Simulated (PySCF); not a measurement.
**C3H4F2Si: core binding energies at several levels of theory**

Aim: compute the core binding energies of C3H4F2Si (`FC(F)C#C[SiH3]`) at several levels, and see how far they spread and what each costs.

The runs use PySCF 2.14.0, with density-fitted response routines of our own; the level of theory stands in each step. All values are computed, except where a source is named. Atoms are numbered from 0 throughout.

### Step 1. The starting structure

10 atoms, charge 0, multiplicity 1; geometry from: PBE0-D3(BJ)/def2-SVP.

Bonds of the start (Å): F0–C1 1.35, C1–F2 1.35, C1–C3 1.47, C3–C4 1.22, C4–Si5 1.84, C1–H6 1.10, Si5–H7 1.49, Si5–H8 1.49, Si5–H9 1.49.

### Step 2. Core-electron binding energies: SCAN, X2C

Job settings and geometry (Å):

```
{"job": {"kind": "xps"}, "charge": 0, "multiplicity": 1}
F      2.904201     0.738212     0.045264
C      2.198094    -0.408347     0.116848
F      2.615333    -1.092186     1.202010
C      0.761807    -0.123751     0.212261
C     -0.436848     0.076970     0.258161
Si    -2.245640     0.388932     0.366706
H      2.424346    -1.011208    -0.780980
H     -2.914925    -0.204391    -0.825616
H     -2.483290     1.859481     0.403581
H     -2.771470    -0.244034     1.609235
```

With the program's defaults for keys left out, this is: delta-SCF UKS SCAN, pcX-2 on the ionised atom, pcseg-1 elsewhere, spin-free X2C.

Run with:

```console
> OMP_NUM_THREADS=1 python probes_run.py task.json out
```

This one command runs all jobs of the session in turn.

What it wrote:

```text
ground state, core basis on atom 0 (F), 139 functions
  cycle   1  E = -606.37614596  |g| = 7.56e-01
  cycle   2  E = -606.17331033  |g| = 1.32e+00
  cycle   3  E = -606.45422027  |g| = 2.70e-01
  cycle   4  E = -606.47187263  |g| = 1.07e-01
  cycle   5  E = -606.47465194  |g| = 3.05e-02
  cycle   6  E = -606.47487146  |g| = 6.29e-03
  cycle   7  E = -606.47487957  |g| = 2.87e-03
  cycle   8  E = -606.47487851  |g| = 1.24e-03
  cycle   9  E = -606.47487960  |g| = 2.64e-04
  E(ground) = -606.50624971 Eh
hole in F 1s of atom 0
  cycle   1  E = -580.09515255  |g| = 2.58e+00
  cycle   2  E = -579.18555413  |g| = 2.46e+00
  cycle   3  E = -580.47011053  |g| = 9.63e-01
  cycle   4  E = -580.64844715  |g| = 7.79e-01
  cycle   5  E = -580.96348656  |g| = 2.08e-01
  cycle   6  E = -580.98342819  |g| = 8.48e-02
  cycle   7  E = -580.98599996  |g| = 3.10e-02
  cycle   8  E = -580.98633244  |g| = 6.16e-03
  cycle   9  E = -580.98634729  |g| = 2.66e-03
  cycle  10  E = -580.98635232  |g| = 8.28e-04
  cycle  11  E = -580.98635222  |g| = 4.31e-04
  E(ion) = -581.02433845 Eh   <S^2> = 0.7579   hole on atom = 1.000   binding energy = 693.398 eV
ground state, core basis on atom 1 (C), 139 functions
  cycle   1  E = -606.43804497  |g| = 1.03e-01
  cycle   2  E = -606.43526059  |g| = 1.54e-01
  cycle   3  E = -606.43890289  |g| = 3.35e-02
  cycle   4  E = -606.43881034  |g| = 3.73e-02
  cycle   5  E = -606.43918262  |g| = 3.07e-03
  cycle   6  E = -606.43918437  |g| = 8.00e-04
  cycle   7  E = -606.43918321  |g| = 1.72e-04
  E(ground) = -606.46761671 Eh
hole in C 1s of atom 1
  cycle   1  E = -594.99612800  |g| = 1.50e+00
  cycle   2  E = -586.92386979  |g| = 3.55e+00
  cycle   3  E = -594.84157819  |g| = 1.08e+00
  cycle   4  E = -595.28523659  |g| = 7.39e-01
  cycle   5  E = -595.51162571  |g| = 2.39e-01
  cycle   6  E = -595.51905652  |g| = 2.01e-01
  cycle   7  E = -595.53789863  |g| = 1.09e-02
  cycle   8  E = -595.53796589  |g| = 6.53e-03
  cycle   9  E = -595.53799551  |g| = 3.49e-03
  cycle  10  E = -595.53801153  |g| = 2.02e-03
  cycle  11  E = -595.53801976  |g| = 1.50e-03
  cycle  12  E = -595.53802415  |g| = 1.28e-03
  cycle  13  E = -595.53802832  |g| = 6.25e-04
  cycle  14  E = -595.53803022  |g| = 2.99e-04
  E(ion) = -595.56851845 Eh   <S^2> = 0.7743   hole on atom = 1.000   binding energy = 296.580 eV
ground state, core basis on atom 3 (C), 139 functions
  cycle   1  E = -606.43472189  |g| = 6.04e-02
  cycle   2  E = -606.43416145  |g| = 5.16e-02
  cycle   3  E = -606.43369510  |g| = 6.60e-02
  cycle   4  E = -606.43484269  |g| = 6.75e-03
  cycle   5  E = -606.43485222  |g| = 1.35e-03
  cycle   6  E = -606.43485084  |g| = 4.38e-04
  E(ground) = -606.46595258 Eh
hole in C 1s of atom 3
  cycle   1  E = -595.15961761  |g| = 1.51e+00
  cycle   2  E = -592.83076319  |g| = 2.46e+00
  cycle   3  E = -595.60625356  |g| = 4.47e-01
  cycle   4  E = -595.66649241  |g| = 3.90e-01
  cycle   5  E = -595.71700047  |g| = 2.16e-01
  cycle   6  E = -595.73827100  |g| = 4.78e-02
  cycle   7  E = -595.73932356  |g| = 2.14e-02
  cycle   8  E = -595.73980866  |g| = 8.91e-03
  cycle   9  E = -595.74005214  |g| = 5.96e-03
  cycle  10  E = -595.74013708  |g| = 2.42e-03
  cycle  11  E = -595.74014425  |g| = 7.69e-04
  cycle  12  E = -595.74014586  |g| = 2.68e-04
  E(ion) = -595.77047676 Eh   <S^2> = 0.8533   hole on atom = 1.000   binding energy = 291.039 eV
ground state, core basis on atom 4 (C), 139 functions
  cycle   1  E = -606.43360797  |g| = 6.14e-02
  cycle   2  E = -606.43257203  |g| = 6.84e-02
  cycle   3  E = -606.43280742  |g| = 6.02e-02
  cycle   4  E = -606.43375475  |g| = 9.03e-03
  cycle   5  E = -606.43377139  |g| = 1.52e-03
  cycle   6  E = -606.43377335  |g| = 2.26e-04
  E(ground) = -606.46431668 Eh
hole in C 1s of atom 4
  cycle   1  E = -595.16763111  |g| = 1.51e+00
  cycle   2  E = -593.84242932  |g| = 2.10e+00
  cycle   3  E = -595.49750983  |g| = 7.31e-01
  cycle   4  E = -595.65966335  |g| = 4.10e-01
  cycle   5  E = -595.73221910  |g| = 1.72e-01
  cycle   6  E = -595.74642765  |g| = 5.90e-02
  cycle   7  E = -595.74787022  |g| = 1.72e-02
  cycle   8  E = -595.74828943  |g| = 1.00e-02
  cycle   9  E = -595.74855319  |g| = 6.82e-03
  cycle  10  E = -595.74872141  |g| = 3.40e-03
  cycle  11  E = -595.74874681  |g| = 1.98e-03
  cycle  12  E = -595.74874966  |g| = 1.66e-03
  cycle  13  E = -595.74875095  |g| = 3.87e-04
  E(ion) = -595.77851014 Eh   <S^2> = 0.8597   hole on atom = 1.000   binding energy = 290.776 eV
ground state, core basis on atom 5 (Si), 150 functions
  cycle   1  E = -606.52257628  |g| = 2.88e-01
  cycle   2  E = -606.52114548  |g| = 8.67e-02
  cycle   3  E = -606.51086092  |g| = 2.11e-01
  cycle   4  E = -606.52287441  |g| = 1.71e-02
  cycle   5  E = -606.52291950  |g| = 2.18e-03
  cycle   6  E = -606.52291923  |g| = 6.01e-04
  cycle   7  E = -606.52291865  |g| = 2.03e-04
  E(ground) = -606.51112850 Eh
hole in Si 1s of atom 5
  cycle   1  E = -537.57046137  |g| = 4.35e+00
  cycle   2  E = -536.92727183  |g| = 2.42e+00
  cycle   3  E = -537.17424594  |g| = 1.49e+00
  cycle   4  E = -538.28306356  |g| = 7.98e-01
  cycle   5  E = -538.58424735  |g| = 2.82e-01
  cycle   6  E = -538.61979556  |g| = 8.73e-02
  cycle   7  E = -538.62247427  |g| = 3.30e-02
  cycle   8  E = -538.62285526  |g| = 1.01e-02
  cycle   9  E = -538.62290307  |g| = 2.94e-03
  cycle  10  E = -538.62290883  |g| = 9.74e-04
  cycle  11  E = -538.62290969  |g| = 3.65e-04
  E(ion) = -538.61983294 Eh   <S^2> = 0.7523   hole on atom = 1.000   binding energy = 1847.416 eV
hole in Si 2p of atom 5
  cycle   1  E = -602.22907414  |g| = 1.23e+00
  cycle   2  E = -601.89888071  |g| = 1.21e+00
  cycle   3  E = -602.20881941  |g| = 7.69e-01
  cycle   4  E = -602.52448545  |g| = 2.22e-01
  cycle   5  E = -602.54493944  |g| = 8.15e-02
  cycle   6  E = -602.54829129  |g| = 2.37e-02
  cycle   7  E = -602.54860838  |g| = 5.60e-03
  cycle   8  E = -602.54862367  |g| = 2.01e-03
  cycle   9  E = -602.54862544  |g| = 9.60e-04
  cycle  10  E = -602.54862629  |g| = 4.22e-04
  E(ion) = -602.54867607 Eh   <S^2> = 0.7518   hole on atom = 1.002   binding energy = 107.824 eV
  2p3/2 = 107.595 eV   2p1/2 = 108.219 eV
```

It took 30 s on 1 thread of Arm Neoverse V1, shared host; peak memory 0.45 GiB.

The holes in one table. −ε is the ground-state orbital energy:

```
       hole  stands for                       environment  ΔSCF (eV; 2p as the shell's mean)  −ε (eV)   ⟨S²⟩
  F1s on F0      F0, F2           fluorine of a CF2 group                             693.40    667.4  0.758
  C1s on C1          C1  propargylic sp3 CH bonded to 2 F                             296.58    279.0  0.774
  C1s on C3          C3                     alkyne carbon                  291.04 (doubtful)    274.4  0.853
  C1s on C4          C4                     alkyne carbon                  290.78 (doubtful)    274.2  0.860
Si1s on Si5         Si5          silicon bonded to C, 3 H                            1847.42   1794.1  0.752
Si2p on Si5         Si5          silicon bonded to C, 3 H                             107.80     96.9  0.752
```

Each hole run stands for the others of its class of like atoms.

Doubtful: the ion did not converge, its hole moved, or its ⟨S²⟩ is well above 0.75.

With the spin-orbit splitting: Si5 2p3/2 107.60, 2p1/2 108.22 eV. The table gives each 2p level as the mean over the whole 2p shell (two parts 2p3/2, one part 2p1/2), which differs a little from the single hole in the log.

### Step 3. Core holes by ΔSCF: B3LYP, X2C

Settings changed since step 2:

```diff
@@ -1,2 +1,2 @@
-{"job": {"kind": "xps"}, "charge": 0, "multiplicity": 1}
+{"job": {"kind": "xps", "xc": "B3LYP"}, "charge": 0, "multiplicity": 1}
 F      2.904201     0.738212     0.045264
```

With the program's defaults for keys left out, this is: delta-SCF UKS B3LYP, pcX-2 on the ionised atom, pcseg-1 elsewhere, spin-free X2C.

What it wrote:

```text
ground state, core basis on atom 0 (F), 139 functions
  cycle   1  E = -606.51359211  |g| = 7.53e-01
  cycle   2  E = -606.36761188  |g| = 1.20e+00
  cycle   3  E = -606.60340191  |g| = 1.95e-01
  cycle   4  E = -606.61173863  |g| = 8.31e-02
  cycle   5  E = -606.61336005  |g| = 2.05e-02
  cycle   6  E = -606.61345258  |g| = 3.49e-03
  cycle   7  E = -606.61345629  |g| = 1.22e-03
  cycle   8  E = -606.61345631  |g| = 2.54e-04
  E(ground) = -606.61362711 Eh
hole in F 1s of atom 0
  cycle   1  E = -580.24487677  |g| = 2.60e+00
  cycle   2  E = -579.86329732  |g| = 2.30e+00
  cycle   3  E = -580.91116750  |g| = 6.96e-01
  cycle   4  E = -580.94570618  |g| = 6.13e-01
  cycle   5  E = -581.13410844  |g| = 1.37e-01
  cycle   6  E = -581.14273772  |g| = 4.70e-02
  cycle   7  E = -581.14352776  |g| = 1.37e-02
  cycle   8  E = -581.14359472  |g| = 2.23e-03
  cycle   9  E = -581.14359654  |g| = 5.85e-04
  cycle  10  E = -581.14359712  |g| = 1.87e-04
  E(ion) = -581.14358357 Eh   <S^2> = 0.7551   hole on atom = 1.000   binding energy = 693.075 eV
ground state, core basis on atom 1 (C), 139 functions
  cycle   1  E = -606.57049978  |g| = 7.95e-02
  cycle   2  E = -606.56923531  |g| = 1.10e-01
  cycle   3  E = -606.57115546  |g| = 2.08e-02
  cycle   4  E = -606.57116081  |g| = 2.03e-02
  cycle   5  E = -606.57126138  |g| = 1.34e-03
  cycle   6  E = -606.57126172  |g| = 2.71e-04
  E(ground) = -606.57135254 Eh
hole in C 1s of atom 1
  cycle   1  E = -595.13325962  |g| = 1.50e+00
  cycle   2  E = -587.78779870  |g| = 3.49e+00
  cycle   3  E = -595.20328544  |g| = 9.08e-01
  cycle   4  E = -595.48661046  |g| = 6.48e-01
  cycle   5  E = -595.65253485  |g| = 1.90e-01
  cycle   6  E = -595.65996355  |g| = 1.48e-01
  cycle   7  E = -595.66957285  |g| = 1.22e-02
  cycle   8  E = -595.66965144  |g| = 3.61e-03
  cycle   9  E = -595.66965943  |g| = 1.38e-03
  cycle  10  E = -595.66966154  |g| = 6.78e-04
  cycle  11  E = -595.66966218  |g| = 2.47e-04
  E(ion) = -595.66974034 Eh   <S^2> = 0.7611   hole on atom = 1.000   binding energy = 296.648 eV
ground state, core basis on atom 3 (C), 139 functions
  cycle   1  E = -606.56771706  |g| = 4.59e-02
  cycle   2  E = -606.56756783  |g| = 3.19e-02
  cycle   3  E = -606.56752434  |g| = 3.40e-02
  cycle   4  E = -606.56779882  |g| = 7.79e-03
  cycle   5  E = -606.56781467  |g| = 4.93e-04
  E(ground) = -606.56805448 Eh
hole in C 1s of atom 3
  cycle   1  E = -595.29729432  |g| = 1.52e+00
  cycle   2  E = -593.94650871  |g| = 2.15e+00
  cycle   3  E = -595.75958949  |g| = 4.65e-01
  cycle   4  E = -595.82486504  |g| = 3.15e-01
  cycle   5  E = -595.86183627  |g| = 8.45e-02
  cycle   6  E = -595.86626134  |g| = 2.30e-02
  cycle   7  E = -595.86650759  |g| = 6.64e-03
  cycle   8  E = -595.86658558  |g| = 2.94e-03
  cycle   9  E = -595.86662264  |g| = 1.54e-03
  cycle  10  E = -595.86662873  |g| = 2.52e-04
  E(ion) = -595.86687121 Eh   <S^2> = 0.7844   hole on atom = 1.000   binding energy = 291.194 eV
ground state, core basis on atom 4 (C), 139 functions
  cycle   1  E = -606.56620585  |g| = 5.13e-02
  cycle   2  E = -606.56487500  |g| = 7.95e-02
  cycle   3  E = -606.56628269  |g| = 2.57e-02
  cycle   4  E = -606.56644767  |g| = 2.84e-03
  cycle   5  E = -606.56644959  |g| = 2.69e-04
  E(ground) = -606.56682995 Eh
hole in C 1s of atom 4
  cycle   1  E = -595.30652029  |g| = 1.51e+00
  cycle   2  E = -594.32544767  |g| = 1.98e+00
  cycle   3  E = -595.66907413  |g| = 6.80e-01
  cycle   4  E = -595.82178706  |g| = 3.24e-01
  cycle   5  E = -595.87315436  |g| = 8.17e-02
  cycle   6  E = -595.87580509  |g| = 2.48e-02
  cycle   7  E = -595.87607175  |g| = 6.69e-03
  cycle   8  E = -595.87614338  |g| = 3.70e-03
  cycle   9  E = -595.87618812  |g| = 2.00e-03
  cycle  10  E = -595.87620425  |g| = 4.49e-04
  E(ion) = -595.87654082 Eh   <S^2> = 0.7857   hole on atom = 1.000   binding energy = 290.898 eV
ground state, core basis on atom 5 (Si), 150 functions
  cycle   1  E = -606.62853878  |g| = 1.65e-01
  cycle   2  E = -606.62864958  |g| = 3.65e-02
  cycle   3  E = -606.62870741  |g| = 1.99e-02
  cycle   4  E = -606.62875324  |g| = 8.10e-03
  cycle   5  E = -606.62876777  |g| = 2.13e-03
  cycle   6  E = -606.62877160  |g| = 2.64e-04
  E(ground) = -606.62916846 Eh
hole in Si 1s of atom 5
  cycle   1  E = -537.71509991  |g| = 4.39e+00
  cycle   2  E = -537.99596215  |g| = 2.00e+00
  cycle   3  E = -538.29804781  |g| = 9.52e-01
  cycle   4  E = -538.58774417  |g| = 6.14e-01
  cycle   5  E = -538.77753141  |g| = 1.30e-01
  cycle   6  E = -538.78583990  |g| = 3.24e-02
  cycle   7  E = -538.78644618  |g| = 6.75e-03
  cycle   8  E = -538.78647082  |g| = 1.41e-03
  cycle   9  E = -538.78647094  |g| = 5.32e-04
  cycle  10  E = -538.78647121  |g| = 2.04e-04
  E(ion) = -538.78683604 Eh   <S^2> = 0.7518   hole on atom = 1.000   binding energy = 1846.084 eV
hole in Si 2p of atom 5
  cycle   1  E = -602.34361607  |g| = 1.22e+00
  cycle   2  E = -602.26763397  |g| = 1.03e+00
  cycle   3  E = -602.50655799  |g| = 5.53e-01
  cycle   4  E = -602.65678210  |g| = 1.45e-01
  cycle   5  E = -602.66564662  |g| = 4.88e-02
  cycle   6  E = -602.66691804  |g| = 1.01e-02
  cycle   7  E = -602.66698043  |g| = 1.50e-03
  cycle   8  E = -602.66698118  |g| = 6.44e-04
  cycle   9  E = -602.66698213  |g| = 2.99e-04
  E(ion) = -602.66733876 Eh   <S^2> = 0.7519   hole on atom = 1.002   binding energy = 107.807 eV
  2p3/2 = 107.578 eV   2p1/2 = 108.197 eV
```

It took 38 s on 1 thread of Arm Neoverse V1, shared host; peak memory 0.58 GiB.

Binding energies by hole, beside the orbital energy of the ground state; the difference holds orbital relaxation and, for a density functional, its self-interaction error:

```
       hole  stands for                       environment  ΔSCF (eV; 2p as the shell's mean)  −ε (eV)   ⟨S²⟩
  F1s on F0      F0, F2           fluorine of a CF2 group                             693.08    672.8  0.755
  C1s on C1          C1  propargylic sp3 CH bonded to 2 F                             296.65    282.4  0.761
  C1s on C3          C3                     alkyne carbon                             291.19    277.8  0.784
  C1s on C4          C4                     alkyne carbon                             290.90    277.5  0.786
Si1s on Si5         Si5          silicon bonded to C, 3 H                            1846.08   1803.6  0.752
Si2p on Si5         Si5          silicon bonded to C, 3 H                             107.78     99.5  0.752
```

Each hole run stands for the others of its class of like atoms.

With the spin-orbit splitting: Si5 2p3/2 107.58, 2p1/2 108.20 eV. The table gives each 2p level as the mean over the whole 2p shell (two parts 2p3/2, one part 2p1/2), which differs a little from the single hole in the log.

### Step 4. Core-electron binding energies: PBE0, X2C

Settings changed since step 3:

```diff
@@ -1,2 +1,2 @@
-{"job": {"kind": "xps", "xc": "B3LYP"}, "charge": 0, "multiplicity": 1}
+{"job": {"kind": "xps", "xc": "PBE0"}, "charge": 0, "multiplicity": 1}
 F      2.904201     0.738212     0.045264
```

Method: delta-SCF UKS PBE0, pcX-2 on the ionised atom, pcseg-1 elsewhere, spin-free X2C.

What it wrote:

```text
ground state, core basis on atom 0 (F), 139 functions
  cycle   1  E = -606.03456848  |g| = 7.12e-01
  cycle   2  E = -605.93128013  |g| = 1.07e+00
  cycle   3  E = -606.11826239  |g| = 1.69e-01
  cycle   4  E = -606.12448062  |g| = 7.22e-02
  cycle   5  E = -606.12570640  |g| = 1.67e-02
  cycle   6  E = -606.12576605  |g| = 2.77e-03
  cycle   7  E = -606.12576718  |g| = 8.52e-04
  cycle   8  E = -606.12576740  |g| = 2.37e-04
  E(ground) = -606.12595281 Eh
hole in F 1s of atom 0
  cycle   1  E = -579.77459244  |g| = 2.59e+00
  cycle   2  E = -579.60077193  |g| = 2.16e+00
  cycle   3  E = -580.51154369  |g| = 5.97e-01
  cycle   4  E = -580.52970899  |g| = 5.33e-01
  cycle   5  E = -580.67079674  |g| = 1.05e-01
  cycle   6  E = -580.67584444  |g| = 3.49e-02
  cycle   7  E = -580.67627982  |g| = 9.32e-03
  cycle   8  E = -580.67631439  |g| = 1.62e-03
  cycle   9  E = -580.67631441  |g| = 3.78e-04
  E(ion) = -580.67631293 Eh   <S^2> = 0.7558   hole on atom = 1.000   binding energy = 692.520 eV
ground state, core basis on atom 1 (C), 139 functions
  cycle   1  E = -606.08319774  |g| = 9.79e-02
  cycle   2  E = -606.08188813  |g| = 1.19e-01
  cycle   3  E = -606.08408051  |g| = 2.38e-02
  cycle   4  E = -606.08407951  |g| = 2.28e-02
  cycle   5  E = -606.08420944  |g| = 1.05e-03
  cycle   6  E = -606.08421070  |g| = 2.54e-04
  E(ground) = -606.08427761 Eh
hole in C 1s of atom 1
  cycle   1  E = -594.66825844  |g| = 1.50e+00
  cycle   2  E = -588.47891845  |g| = 3.42e+00
  cycle   3  E = -594.86223838  |g| = 7.81e-01
  cycle   4  E = -595.04243516  |g| = 6.04e-01
  cycle   5  E = -595.19018100  |g| = 1.64e-01
  cycle   6  E = -595.19741430  |g| = 1.08e-01
  cycle   7  E = -595.20258244  |g| = 1.01e-02
  cycle   8  E = -595.20263972  |g| = 3.56e-03
  cycle   9  E = -595.20264887  |g| = 1.56e-03
  cycle  10  E = -595.20265248  |g| = 7.41e-04
  cycle  11  E = -595.20265332  |g| = 2.82e-04
  E(ion) = -595.20270232 Eh   <S^2> = 0.7651   hole on atom = 1.000   binding energy = 296.103 eV
ground state, core basis on atom 3 (C), 139 functions
  cycle   1  E = -606.08037498  |g| = 6.15e-02
  cycle   2  E = -606.08032128  |g| = 2.53e-02
  cycle   3  E = -606.08018731  |g| = 3.41e-02
  cycle   4  E = -606.08045770  |g| = 7.80e-03
  cycle   5  E = -606.08047310  |g| = 3.67e-04
  E(ground) = -606.08072197 Eh
hole in C 1s of atom 3
  cycle   1  E = -594.82841520  |g| = 1.52e+00
  cycle   2  E = -593.76878308  |g| = 1.99e+00
  cycle   3  E = -595.28422123  |g| = 4.90e-01
  cycle   4  E = -595.35704638  |g| = 3.02e-01
  cycle   5  E = -595.39489975  |g| = 6.80e-02
  cycle   6  E = -595.39801117  |g| = 1.85e-02
  cycle   7  E = -595.39821123  |g| = 7.64e-03
  cycle   8  E = -595.39834767  |g| = 3.98e-03
  cycle   9  E = -595.39843074  |g| = 1.96e-03
  cycle  10  E = -595.39843870  |g| = 4.32e-04
  E(ion) = -595.39868873 Eh   <S^2> = 0.8024   hole on atom = 1.000   binding energy = 290.673 eV
ground state, core basis on atom 4 (C), 139 functions
  cycle   1  E = -606.07854414  |g| = 6.68e-02
  cycle   2  E = -606.07722904  |g| = 8.03e-02
  cycle   3  E = -606.07844794  |g| = 3.94e-02
  cycle   4  E = -606.07883375  |g| = 2.31e-03
  cycle   5  E = -606.07883509  |g| = 2.52e-04
  E(ground) = -606.07920482 Eh
hole in C 1s of atom 4
  cycle   1  E = -594.83562932  |g| = 1.51e+00
  cycle   2  E = -594.02930537  |g| = 1.87e+00
  cycle   3  E = -595.21611541  |g| = 6.52e-01
  cycle   4  E = -595.36559167  |g| = 2.82e-01
  cycle   5  E = -595.40445119  |g| = 6.71e-02
  cycle   6  E = -595.40627210  |g| = 2.11e-02
  cycle   7  E = -595.40653699  |g| = 7.25e-03
  cycle   8  E = -595.40666698  |g| = 4.69e-03
  cycle   9  E = -595.40676694  |g| = 2.36e-03
  cycle  10  E = -595.40678859  |g| = 5.62e-04
  cycle  11  E = -595.40678889  |g| = 2.13e-04
  E(ion) = -595.40711325 Eh   <S^2> = 0.8067   hole on atom = 1.000   binding energy = 290.402 eV
ground state, core basis on atom 5 (Si), 150 functions
  cycle   1  E = -606.13969723  |g| = 2.09e-01
  cycle   2  E = -606.13974743  |g| = 2.97e-02
  cycle   3  E = -606.13966787  |g| = 3.03e-02
  cycle   4  E = -606.13982078  |g| = 1.48e-02
  cycle   5  E = -606.13987527  |g| = 1.63e-03
  cycle   6  E = -606.13987517  |g| = 2.32e-04
  E(ground) = -606.14022575 Eh
hole in Si 1s of atom 5
  cycle   1  E = -537.25794155  |g| = 4.38e+00
  cycle   2  E = -537.67337023  |g| = 1.87e+00
  cycle   3  E = -537.95954345  |g| = 8.35e-01
  cycle   4  E = -538.17981291  |g| = 5.36e-01
  cycle   5  E = -538.32406125  |g| = 1.01e-01
  cycle   6  E = -538.32906569  |g| = 2.38e-02
  cycle   7  E = -538.32939192  |g| = 4.75e-03
  cycle   8  E = -538.32940491  |g| = 9.15e-04
  cycle   9  E = -538.32940597  |g| = 3.56e-04
  E(ion) = -538.32972981 Eh   <S^2> = 0.7518   hole on atom = 1.000   binding energy = 1845.218 eV
hole in Si 2p of atom 5
  cycle   1  E = -601.86803711  |g| = 1.22e+00
  cycle   2  E = -601.85988755  |g| = 9.46e-01
  cycle   3  E = -602.06331603  |g| = 4.95e-01
  cycle   4  E = -602.18326938  |g| = 1.24e-01
  cycle   5  E = -602.18980793  |g| = 3.96e-02
  cycle   6  E = -602.19065167  |g| = 7.71e-03
  cycle   7  E = -602.19068690  |g| = 1.14e-03
  cycle   8  E = -602.19068790  |g| = 5.31e-04
  cycle   9  E = -602.19068881  |g| = 2.56e-04
  E(ion) = -602.19100120 Eh   <S^2> = 0.7523   hole on atom = 1.002   binding energy = 107.464 eV
  2p3/2 = 107.235 eV   2p1/2 = 107.852 eV
```

Wall time 39 s (1 thread of Arm Neoverse V1, shared host); peak memory 0.61 GiB.

The holes in one table. −ε is the ground-state orbital energy:

```
       hole  stands for                       environment  ΔSCF (eV; 2p as the shell's mean)  −ε (eV)   ⟨S²⟩
  F1s on F0      F0, F2           fluorine of a CF2 group                             692.52    675.3  0.756
  C1s on C1          C1  propargylic sp3 CH bonded to 2 F                             296.10    283.7  0.765
  C1s on C3          C3                     alkyne carbon                             290.67    279.2  0.802
  C1s on C4          C4                     alkyne carbon                             290.40    279.0  0.807
Si1s on Si5         Si5          silicon bonded to C, 3 H                            1845.22   1807.3  0.752
Si2p on Si5         Si5          silicon bonded to C, 3 H                             107.44    100.2  0.752
```

Each hole run stands for the others of its class of like atoms.

With the spin-orbit splitting: Si5 2p3/2 107.24, 2p1/2 107.85 eV. The table gives each 2p level as the mean over the whole 2p shell (two parts 2p3/2, one part 2p1/2), which differs a little from the single hole in the log.

(Continued in part 2 of 4.)
